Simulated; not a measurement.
# TePb: a surface, (100), 2 layers, part 3 of 4

What do the surfaces of TePb (100), 2 layers cost, and how tightly do they hold an electron? The runs shown use PAW. Its runs: bulk cell relaxed (PAW); bulk in the slab's orientation (PAW); the reference run (PAW); atoms relaxed (PAW); spin-orbit coupling on (PAW); no images along the normal (PAW).

DFT PBE; a cell built from a prototype (rocksalt type), not taken from measurement.

## 8. Spin-orbit coupling on, PAW

Contents of input.yaml:

```yaml
crystal:
  lattice:
    - [4.6436706515, 0.0, 0.0]
    - [0.0, 4.6436706515, 0.0]
    - [0.0, 0.0, 19.2836]
  atoms:
    - { symbol: Pb, position: [0.0, 0.0, 0.4299954264] }
    - { symbol: Te, position: [0.5, 0.5, 0.4126686196] }
    - { symbol: Pb, position: [0.5, 0.5, 0.569994906] }
    - { symbol: Te, position: [0.0, 0.0, 0.5873410481] }
kpoints:
  mp_grid: { grid: [6, 6, 1] }
scf:
  occupations: { method: fermi_dirac, width: 0.02 }
hamiltonian:
  xc: pbe
  pseudopotentials: { kind: paw_fr }
output:
  forces: true
  stress: true
  eigenvalues: true
efield:
  axis: 3
  amplitude: 0
  dipole_correction: true
magnetization:
  noncollinear: true
  spin_orbit: true
```

Launch:

```bash
> dft run input.yaml --threads 1 --pin off --max-ram 3584MiB --backend cpu --events-out ev --progress --plain --runs-dir out
```

What it wrote:

```text
Engine: dft
Pseudopotentials: kind: paw_fr
Pseudopotential: Pb, paw_fr, valence charge 14, recommended cutoff 420 eV (normal)#standard-fr
Pseudopotential: Te, paw_fr, valence charge 16, recommended cutoff 420 eV (normal)#standard-fr
Functional definition: PBE
  parameter kappa = 0.804
  parameter beta = 0.06672455060314922
  exchange = pbe_x(kappa = kappa, mu = beta*pi^2/3)
  correlation = pbe_c(beta = beta)
non-collinear run that drives no moment, with spin-orbit: no starting moment large enough to seed its density (crystal.atoms[].spin), no starting occupations that ask for one, no magnetisation constraint and no magnetic field, so the semilocal B_xc is pinned to zero
Crystal: 4 atoms, lattice volume = 415.825 Å³
Basis set: ecut = 420 eV, 8145 PW (Γ), exchange–correlation on 64×64×270 points (8 copies of the dense FFT grid, shifted against one another)
Bands: 72, of which v1, the nominal top of the filled ones, is band 60 counted from 1 (59 counted from 0)
Symmetry: 8 space group operations + 8 with time reversal
Space group: P4mm (ITA 99), of the structure as read, at distance tolerance 7.5e-5 Å
k-points: 10 of 36
Projection manifold: j_resolved (fully-relativistic pseudo-atomic orbitals)
Non-local potential: Pb, projectors of the file, l = 0: 2, l = 1: 4, l = 2: 4, l = 3: 4
Non-local potential: Te, projectors of the file, l = 0: 2, l = 1: 4, l = 2: 4, l = 3: 4
PAW form: soft (Blöchl's): semilocal exchange-correlation on the pseudo side does not see the compensation charge
PAW one-centre angular grid: Pb, 590 points (default); XC on 96 Gauss nodes
PAW one-centre angular grid: Te, 590 points (default); XC on 64 Gauss nodes
Initial density: superposition of atomic densities (neutral atoms: chi_scale 0, normalization atom)
Initial wavefunctions: pseudopotential atomic-orbital guess
Functional: x = pbe(κ = 0.804, μ = 0.2195149727645171), c = pbe(β = 0.06672455060314922)
iter 1 solved again at ethr=1.81e-3 eV; its pass at ethr=3.10e-3 eV (dr2=1.09e0 eV) is discarded
SCF iter   1: F=—  HF=-37856.897235 eV  |F-HF|=—  |Δ(HF+E_count)|=         —  Δρ=9.87e-3  dr2=1.09e0  dr2_m=0.00e0 (ungated)  ethr=1.81e-3  |M|=0.00e0 ∫|m|=0.00e0 μB  |m|>n=0.0e0 m-floor=0.0e0 τ_xc=0.0e0  β_m=0.30  p=-0.000 e·Å  D=-5.14e-10 V/Å  ΔV_dip=0.00 eV  dr2_dipole=1.32e-7  V_vac-E_F(+/−)=5.05/5.05 eV  ⟨swp⟩=1.5  Hψ=4570  notcnv=0
efield: sawtooth ramp at fractional position 0.9500 (placed from the atoms, in the widest stretch of the axis that holds none; the zero of the levels goes with the place), width 0.1000; the density the first Hamiltonian is built on has a dipole p = -0.000 e·Å; the dipole correction subtracts the counter field D = -5.14e-10 V/Å, which shifts the + side's vacuum level by +0.00 eV against the − side's; the planar-averaged density in the ramp window peaks in size at 2.0e-6 e/Å³
preconditioner: auto → Resta (q_TF=auto, 1.976 Å⁻¹)  ε∞=1.7  [insulator: Δε(μ)=1.212 eV  Ē_g=13.329 eV  σ=0.020 eV  W_gap=1.00  n_scr=60 (ndim 8)  ℏωp=11.5 eV  f_vac=0.613  D(μ)=0.00/eV (n_scr^D=0)  ε∞_Penn≈1.7  vacuum switching on, ρ_ref=1.3e-2 e/Å³]
spin=Noncollinear: Resta preconditioning applied to the charge; magnetization (m_x, m_y, m_z) channels mix plain (no charge-response kernel on spin).
SCF iter   2: F=—  HF=-37856.661503 eV  |F-HF|=—  |Δ(HF+E_count)|=   2.36e-1  Δρ=5.63e-3  dr2=2.78e-1  dr2_m=0.00e0 (ungated)  ethr=1.81e-3  |M|=0.00e0 ∫|m|=0.00e0 μB  |m|>n=0.0e0 m-floor=0.0e0 τ_xc=0.0e0  β_m=0.44  p=-0.000 e·Å  D=-6.06e-5 V/Å  ΔV_dip=0.00 eV  dr2_dipole=1.17e-7  V_vac-E_F(+/−)=4.77/4.77 eV  ⟨swp⟩=3.1  Hψ=985  notcnv=0
SCF iter   3: F=—  HF=-37856.611339 eV  |F-HF|=—  |Δ(HF+E_count)|=   5.02e-2  Δρ=2.14e-3  dr2=1.98e-2  dr2_m=0.00e0 (ungated)  ethr=4.64e-4  |M|=0.00e0 ∫|m|=0.00e0 μB  |m|>n=0.0e0 m-floor=0.0e0 τ_xc=0.0e0  β_m=0.62  p=0.000 e·Å  D=1.20e-4 V/Å  ΔV_dip=-0.00 eV  dr2_dipole=3.09e-6  V_vac-E_F(+/−)=4.36/4.36 eV  ⟨swp⟩=3.0  Hψ=1080  notcnv=0  defer=62
SCF iter   4: F=—  HF=-37856.614971 eV  |F-HF|=—  |Δ(HF+E_count)|=   3.63e-3  Δρ=6.58e-4  dr2=4.26e-3  dr2_m=0.00e0 (ungated)  ethr=3.30e-5  |M|=0.00e0 ∫|m|=0.00e0 μB  |m|>n=0.0e0 m-floor=0.0e0 τ_xc=0.0e0  β_m=0.57  p=-0.002 e·Å  D=-9.60e-4 V/Å  ΔV_dip=0.02 eV  dr2_dipole=1.36e-4  V_vac-E_F(+/−)=4.24/4.23 eV  ⟨swp⟩=3.1  Hψ=1739  notcnv=0  defer=62
SCF iter   5: F=—  HF=-37856.614704 eV  |F-HF|=—  |Δ(HF+E_count)|=   2.67e-4  Δρ=2.60e-4  dr2=1.70e-3  dr2_m=0.00e0 (ungated)  ethr=7.10e-6  |M|=0.00e0 ∫|m|=0.00e0 μB  |m|>n=0.0e0 m-floor=0.0e0 τ_xc=0.0e0  β_m=0.54  p=0.004 e·Å  D=1.89e-3 V/Å  ΔV_dip=-0.04 eV  dr2_dipole=5.87e-4  V_vac-E_F(+/−)=4.16/4.19 eV  ⟨swp⟩=2.5  Hψ=1133  notcnv=0  defer=62
SCF iter   6: F=—  HF=-37856.614780 eV  |F-HF|=—  |Δ(HF+E_count)|=   7.65e-5  Δρ=1.97e-4  dr2=1.67e-3  dr2_m=0.00e0 (ungated)  ethr=2.83e-6  |M|=0.00e0 ∫|m|=0.00e0 μB  |m|>n=0.0e0 m-floor=0.0e0 τ_xc=0.0e0  β_m=0.43  p=-0.005 e·Å  D=-2.03e-3 V/Å  ΔV_dip=0.04 eV  dr2_dipole=6.15e-4  V_vac-E_F(+/−)=4.19/4.15 eV  ⟨swp⟩=2.0  Hψ=816  notcnv=0  defer=62
SCF iter   7: F=—  HF=-37856.614655 eV  |F-HF|=—  |Δ(HF+E_count)|=   1.25e-4  Δρ=9.34e-5  dr2=3.26e-4  dr2_m=0.00e0 (ungated)  ethr=2.79e-6  |M|=0.00e0 ∫|m|=0.00e0 μB  |m|>n=0.0e0 m-floor=0.0e0 τ_xc=0.0e0  β_m=0.58  p=-0.002 e·Å  D=-9.05e-4 V/Å  ΔV_dip=0.02 eV  dr2_dipole=1.18e-4  V_vac-E_F(+/−)=4.18/4.16 eV  ⟨swp⟩=1.8  Hψ=700  notcnv=0  defer=62
SCF iter   8: F=—  HF=-37856.614633 eV  |F-HF|=—  |Δ(HF+E_count)|=   2.21e-5  Δρ=2.40e-5  dr2=1.82e-5  dr2_m=0.00e0 (ungated)  ethr=5.43e-7  |M|=0.00e0 ∫|m|=0.00e0 μB  |m|>n=0.0e0 m-floor=0.0e0 τ_xc=0.0e0  β_m=0.73  p=-0.001 e·Å  D=-2.22e-4 V/Å  ΔV_dip=0.00 eV  dr2_dipole=6.19e-6  V_vac-E_F(+/−)=4.17/4.17 eV  ⟨swp⟩=1.9  Hψ=730  notcnv=0  defer=62
SCF iter   9: F=—  HF=-37856.614702 eV  |F-HF|=—  |Δ(HF+E_count)|=   6.82e-5  Δρ=3.52e-6  dr2=2.01e-7  dr2_m=0.00e0 (ungated)  ethr=3.03e-8  |M|=0.00e0 ∫|m|=0.00e0 μB  |m|>n=0.0e0 m-floor=0.0e0 τ_xc=0.0e0  β_m=0.75  p=-0.000 e·Å  D=-5.48e-5 V/Å  ΔV_dip=0.00 eV  dr2_dipole=6.06e-8  V_vac-E_F(+/−)=4.17/4.17 eV  ⟨swp⟩=1.9  Hψ=792  notcnv=0  defer=62
SCF iter  10: F=-37856.614702 eV  HF=-37856.614702 eV  |F-HF|=2.01e-9  |Δ(HF+E_count)|=   1.45e-8  Δρ=1.04e-6  dr2=5.55e-9  dr2_m=0.00e0 (ungated)  ethr=1.67e-10  |M|=0.00e0 ∫|m|=0.00e0 μB  |m|>n=0.0e0 m-floor=0.0e0 τ_xc=0.0e0  p=-0.000 e·Å  D=-3.04e-5 V/Å  ΔV_dip=0.00 eV  dr2_dipole=2.23e-10  V_vac-E_F(+/−)=4.17/4.17 eV  ⟨swp⟩=14.4  Hψ=4001  notcnv=0
SCF 1 converged in 10 iterations: F = -37856.614702 eV  dr2 = 5.55e-9
SCF converged after 10 iterations
Magnetization: |M| = 0.0000 μB,  M = (+0.0000, +0.0000, +0.0000) μB
Absolute magnetization: 0.0000 μB (∫|m|)
  site 0: m = (+0.0000, +0.0000, +0.0000) μB, |m| = 0.0000 μB  (R = 1.25 Å)
  site 1: m = (+0.0000, +0.0000, +0.0000) μB, |m| = 0.0000 μB  (R = 1.25 Å)
  site 2: m = (+0.0000, +0.0000, +0.0000) μB, |m| = 0.0000 μB  (R = 1.25 Å)
  site 3: m = (+0.0000, +0.0000, +0.0000) μB, |m| = 0.0000 μB  (R = 1.25 Å)
Free energy (F): -37856.614702 eV
Harris-Foulkes:  -37856.614702 eV  (|F-HF|=2.01e-9)
Internal energy: -37856.614702 eV  (E = F + TS)
E sigma→0 (E₀):  -37856.614702 eV
Fermi energy:    0.084675 eV
Dipole field:    D = -0.000016 V/Å  (p = -0.000038 e·Å, saw-weighted, corrected)
Work function:   Φ+ = 4.1716 eV   Φ− = 4.1713 eV
Levels:          The Fermi level and band energies are counted from a zero that moves with the ramp; work functions are not
--- Per-component energies (eV) ---
  E_band       = -1158.382857
  E_kinetic    = 936.602383
  E_local      = -29324.662800  (includes V_loc(G=0)·N_el)
  E_nonlocal   = 81.673363
  E_hartree    = 14523.750370
  E_xc         = -689.668651
  E_vxc        = -472.185602  (∫ρ·V_xc dr)
  E_paw        = -30218.874508  (= ΣΔE_a)
  E_vpaw       = -1427.309535  (= ΣTr[D̂ρ^β])
  E_aug_tail   = -0.000284  (compensation charges beyond the density's cutoff)
  E_efield     = 0.000000  (sawtooth field / dipole correction)
  E_vefield    = -0.000000  (∫n·V_field dr)
  E_ewald      = 6834.565426
  E_smearing   = -0.000000  (= −TS)
  E_closure    = 0.000000  (closes the sum)
  Σ components = -37856.614702   (vs F -37856.614702, Δ=0.00e0)
--- Forces (eV/Å), atoms counted from 1 ---
  atom   1  Pb     0.00000000     0.00000000     0.04881892
  atom   2  Te     0.00000000    -0.00000000     0.00943450
  atom   3  Pb    -0.00000000     0.00000000    -0.04717824
  atom   4  Te    -0.00000000     0.00000000    -0.01107521
  max |Σ_I F_I| component: 4.38e-8 eV/Å
--- Stress (GPa, compression-positive) ---
        0.007794      -0.000000       0.000000
       -0.000000       0.007794      -0.000000
        0.000000      -0.000000      -0.063294
  P = ⅓ Tr σ = -0.0159 GPa (-0.159 kbar)
--- Band table (eV; the first three rows and the last of 10) ---
  k-point 0: bands = ["-37.1532", "-37.1532", "-37.1527", "-37.1527", "-37.1471", "-37.1471", "-37.1466", "-37.1466", "-35.6898", "-35.6898", "-35.6894", "-35.6894", "-35.6850", "-35.6850", "-35.6845", "-35.6845", "-35.6812", "-35.6812", "-35.6808", "-35.6808", "-18.2778", "-18.2778", "-18.2744", "-18.2744", "-18.2694", "-18.2694", "-18.2636", "-18.2636", "-15.7421", "-15.7421", "-15.7074", "-15.7074", "-15.7034", "-15.7034", "-15.6971", "-15.6971", "-15.6960", "-15.6960", "-15.6743", "-15.6743", "-11.7400", "-11.7400", "-10.6223", "-10.6223", "-7.3025", "-7.3025", "-6.4689", "-6.4689", "-3.1180", "-3.1180", "-2.9679", "-2.9679", "-2.2741", "-2.2741", "-2.1856", "-2.1856", "-1.3129", "-1.3129", "-0.9437", "-0.9437", "1.3746", "1.3746", "3.2520", "3.2520", "3.2539", "3.2539", "3.5499", "3.5499", "3.7910", "3.7910", "4.0819", "4.0819"]
  k-point 1: bands = ["-37.1532", "-37.1532", "-37.1527", "-37.1527", "-37.1471", "-37.1471", "-37.1466", "-37.1466", "-35.6898", "-35.6898", "-35.6894", "-35.6894", "-35.6850", "-35.6850", "-35.6845", "-35.6845", "-35.6812", "-35.6812", "-35.6807", "-35.6807", "-18.2774", "-18.2773", "-18.2743", "-18.2743", "-18.2688", "-18.2688", "-18.2639", "-18.2639", "-15.7384", "-15.7384", "-15.7091", "-15.7091", "-15.7044", "-15.7043", "-15.6957", "-15.6955", "-15.6939", "-15.6936", "-15.6770", "-15.6770", "-11.5995", "-11.5995", "-10.5494", "-10.5494", "-7.6335", "-7.6334", "-6.7959", "-6.7959", "-3.0974", "-3.0973", "-2.7346", "-2.7345", "-2.0482", "-2.0482", "-1.9187", "-1.9187", "-1.0533", "-1.0533", "-0.9126", "-0.9126", "1.1357", "1.1359", "2.5284", "2.5284", "2.8872", "2.8872", "3.4298", "3.4299", "3.6191", "3.6192", "3.9271", "3.9271"]
  k-point 2: bands = ["-37.1532", "-37.1532", "-37.1527", "-37.1527", "-37.1470", "-37.1470", "-37.1466", "-37.1466", "-35.6898", "-35.6898", "-35.6893", "-35.6893", "-35.6850", "-35.6850", "-35.6846", "-35.6845", "-35.6811", "-35.6811", "-35.6806", "-35.6806", "-18.2765", "-18.2764", "-18.2746", "-18.2745", "-18.2673", "-18.2672", "-18.2646", "-18.2645", "-15.7303", "-15.7303", "-15.7147", "-15.7147", "-15.7037", "-15.7036", "-15.6945", "-15.6944", "-15.6891", "-15.6889", "-15.6821", "-15.6820", "-11.2085", "-11.2084", "-10.4610", "-10.4610", "-8.1700", "-8.1700", "-7.5223", "-7.5222", "-2.8251", "-2.8250", "-2.1073", "-2.1072", "-1.7959", "-1.7958", "-1.3485", "-1.3485", "-0.9338", "-0.9338", "-0.3705", "-0.3705", "0.5395", "0.5395", "1.5333", "1.5335", "1.9227", "1.9227", "2.1225", "2.1225", "2.8410", "2.8413", "2.9560", "2.9562"]
  k-point 9: bands = ["-37.1531", "-37.1531", "-37.1527", "-37.1527", "-37.1469", "-37.1469", "-37.1465", "-37.1465", "-35.6897", "-35.6897", "-35.6892", "-35.6892", "-35.6851", "-35.6851", "-35.6846", "-35.6846", "-35.6809", "-35.6809", "-35.6804", "-35.6804", "-18.2742", "-18.2742", "-18.2741", "-18.2741", "-18.2683", "-18.2683", "-18.2681", "-18.2681", "-15.7332", "-15.7332", "-15.7331", "-15.7331", "-15.7061", "-15.7061", "-15.7061", "-15.7061", "-15.6766", "-15.6766", "-15.6763", "-15.6763", "-10.3568", "-10.3568", "-10.3561", "-10.3561", "-7.6192", "-7.6192", "-7.6188", "-7.6188", "-4.2234", "-4.2234", "-4.2234", "-4.2234", "-3.1690", "-3.1690", "-3.1689", "-3.1689", "-1.7055", "-1.7055", "-1.7051", "-1.7051", "2.5130", "2.5130", "2.5139", "2.5139", "3.5838", "3.5838", "3.5838", "3.5838", "5.1672", "5.1672", "5.1676", "5.1676"]
```

It took 1.8 min on 1 thread of Intel Xeon Platinum 8259CL at 2.50GHz (Skylake/Cascade Lake), shared host; peak memory 1.4 GiB.

In short: gap on the k mesh 0.91 eV; largest force 0.049 eV/Å; work function 4.17 eV.

[end of part 3 of 4]
